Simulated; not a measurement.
# Y3ScO6: the cost of one run

Program: an electronic-structure code. Level of theory: DFT PBE, scalar-relativistic, plane waves, PAW. These are calculated values, not measurements.

## (1) The system as given

Symmetry: P3m1, No. 156, trigonal system. The conventional cell has a = 3.734 Å, b = 3.734 Å, c = 11.933 Å, α = 90.00°, β = 90.00°, γ = 120.00°. Y (site symmetry 3m) is surrounded by 7 O at 2.24 to 2.62 Å. Around Sc (site symmetry 3m) lie 7 O at 2.24 to 2.62 Å. O (site symmetry 3m) is surrounded by 3 Y at 2.24 Å and 1 Sc at 2.37 Å. Around O (site symmetry 3m) lie 4 Y at 2.24 to 2.37 Å. O (site symmetry 3m) has 3 Sc at 2.24 Å and 1 Y at 2.37 Å in its first shell of neighbours. Only part of the 10 independent sites is listed.

As a file:

```cif
data_structure
_symmetry_space_group_name_H-M 'P3m1'
_symmetry_Int_Tables_number 156
_cell_length_a 3.7340
_cell_length_b 3.7340
_cell_length_c 11.9325
_cell_angle_alpha 90.000
_cell_angle_beta 90.000
_cell_angle_gamma 120.000
_cell_volume 144.08
loop_
_atom_site_label
_atom_site_type_symbol
_atom_site_symmetry_multiplicity
_atom_site_Wyckoff_symbol
_atom_site_fract_x
_atom_site_fract_y
_atom_site_fract_z
_atom_site_occupancy
Y1 Y 1 a 0.00000 0.00000 0.87546 1
Y2 Y 1 c 0.66667 0.33333 0.12454 1
Y3 Y 1 c 0.66667 0.33333 0.62454 1
Sc1 Sc 1 a 0.00000 0.00000 0.37546 1
O1 O 1 a 0.00000 0.00000 0.17663 1
O2 O 1 a 0.00000 0.00000 0.67663 1
O3 O 1 c 0.66667 0.33333 0.32337 1
O4 O 1 c 0.66667 0.33333 0.82337 1
O5 O 1 b 0.33333 0.66667 0.00000 1
O6 O 1 b 0.33333 0.66667 0.50000 1
```

The start is an ordering of an alloy on its end members' structure types: elements ordered on the sites of the Y2O3 type, Y/Sc on Y (P3m1, No. 156).

## (2) The guess as it stands, on a coarse mesh

File input.yaml:

```yaml
crystal:
  lattice:
    - [3.73402446, 0.0, 0.0]
    - [-1.86701223, 3.23376004, 0.0]
    - [0.0, 0.0, 11.93252831]
  atoms:
    - { symbol: "Y", position: [0.66666667, 0.33333333, 0.87546366] }
    - { symbol: "Y", position: [0.33333333, 0.66666667, 0.12453634] }
    - { symbol: "Y", position: [0.33333333, 0.66666667, 0.62453634] }
    - { symbol: Sc, position: [0.66666667, 0.33333333, 0.37546366] }
    - { symbol: O, position: [0.66666667, 0.33333333, 0.17663223] }
    - { symbol: O, position: [0.66666667, 0.33333333, 0.67663223] }
    - { symbol: O, position: [0.33333333, 0.66666667, 0.32336777] }
    - { symbol: O, position: [0.33333333, 0.66666667, 0.82336777] }
    - { symbol: O, position: [0.0, 0.0, 0.0] }
    - { symbol: O, position: [0.0, 0.0, 0.5] }
basis:
  ecutwfc: 420
kpoints:
  mp_grid: { grid: [6, 6, 2] }
hamiltonian:
  xc: pbe
scf:
  occupations: { method: gaussian, width: 0.1 }
  lower_state_search: "off"
output:
  forces: true
  stress: true
  eigenvalues: true
```

Started as:

```
$ dft run input.yaml --threads 4 --pin off --max-ram 8192MiB --backend cpu --events-out ev --progress --plain --runs-dir out
```

Q: Estimate wall time and peak memory on 4 threads of Arm Neoverse V1, shared host.

About 3 s, with a peak of 0.49 GiB.
